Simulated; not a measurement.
# Zr2BeAl4C5: a short molecular-dynamics run

Method: DFT PBE, plane waves, PAW, scalar-relativistic, no spin polarisation.

## 1. The structure to begin with

The cell holds 12 atoms (C5Al4BeZr2): a = 3.366 Å, b = 3.339 Å, c = 14.057 Å, α = 81.27°, β = 96.31°, γ = 121.22°.

Coordinates:

```xyz
12
Lattice="3.3660 -0.0279 0.0190 -1.7071 2.8690 0.0534 -1.6128 1.2640 13.9068" Properties=species:S:1:pos:R:3 pbc="T T T"
Zr   -0.0262    2.1154   12.4131
Al   -1.6985    2.9549    7.3387
Al    0.0632    1.8039    0.7723
C    -0.0797    0.1340    0.0541
C    -1.5748    3.0949   11.1976
Al   -1.5676    2.8524    2.9286
Zr    1.6905    1.0325    9.6434
C     0.2288    1.8034    8.0921
C     0.1307    1.8419    2.6685
Al    0.1617    2.1064    5.0019
C    -1.7266    2.9374    5.5232
Be    1.8441    1.1004    6.4040
```

## 2. Molecular dynamics

File input.yaml:

```yaml
crystal:
  lattice:
    - [3.365952, -0.027903, 0.019045]
    - [-1.70714, 2.869031, 0.053359]
    - [-1.612771, 1.264008, 13.906767]
  atoms:
    - { symbol: Zr, position: [0.596802, 0.350836, 0.89043] }
    - { symbol: Al, position: [0.152607, 0.800371, 0.524425] }
    - { symbol: Al, position: [0.352892, 0.608967, 0.052712] }
    - { symbol: C, position: [0.000961, 0.045069, 0.003716] }
    - { symbol: C, position: [0.28573, 0.728167, 0.802006] }
    - { symbol: Al, position: [0.091901, 0.903912, 0.206995] }
    - { symbol: Zr, position: [0.865971, 0.06342, 0.692006] }
    - { symbol: C, position: [0.53765, 0.378424, 0.579695] }
    - { symbol: C, position: [0.414835, 0.562677, 0.18916] }
    - { symbol: Al, position: [0.514142, 0.582015, 0.356735] }
    - { symbol: C, position: [0.1075, 0.851394, 0.393745] }
    - { symbol: Be, position: [0.863911, 0.189899, 0.458583] }
kpoints:
  mp_grid: { grid: [5, 5, 1] }
magnetization:
  spin_polarized: false
scf:
  occupations: { method: fermi_dirac, width: 0.05 }
hamiltonian:
  pseudopotentials: { kind: paw }
  xc: pbe
basis:
  ecutwfc: 420
md:
  timestep: 0.5
  n_steps: 30
  ensemble: npt_langevin
  temperature: 300.0
  initial_velocities: maxwell_boltzmann
  seed: 515746
  pressure: 1.0
```

Started as:

```bash
$ dft run input.yaml --threads 2 --pin off --max-ram 2560MiB --backend cpu --events-out ev --progress --plain --runs-dir out
```

**Question.** How long does this run take on 2 threads of Arm Neoverse V1, shared host, and how much memory does it need?

About 99 s, with a peak of 0.45 GiB.
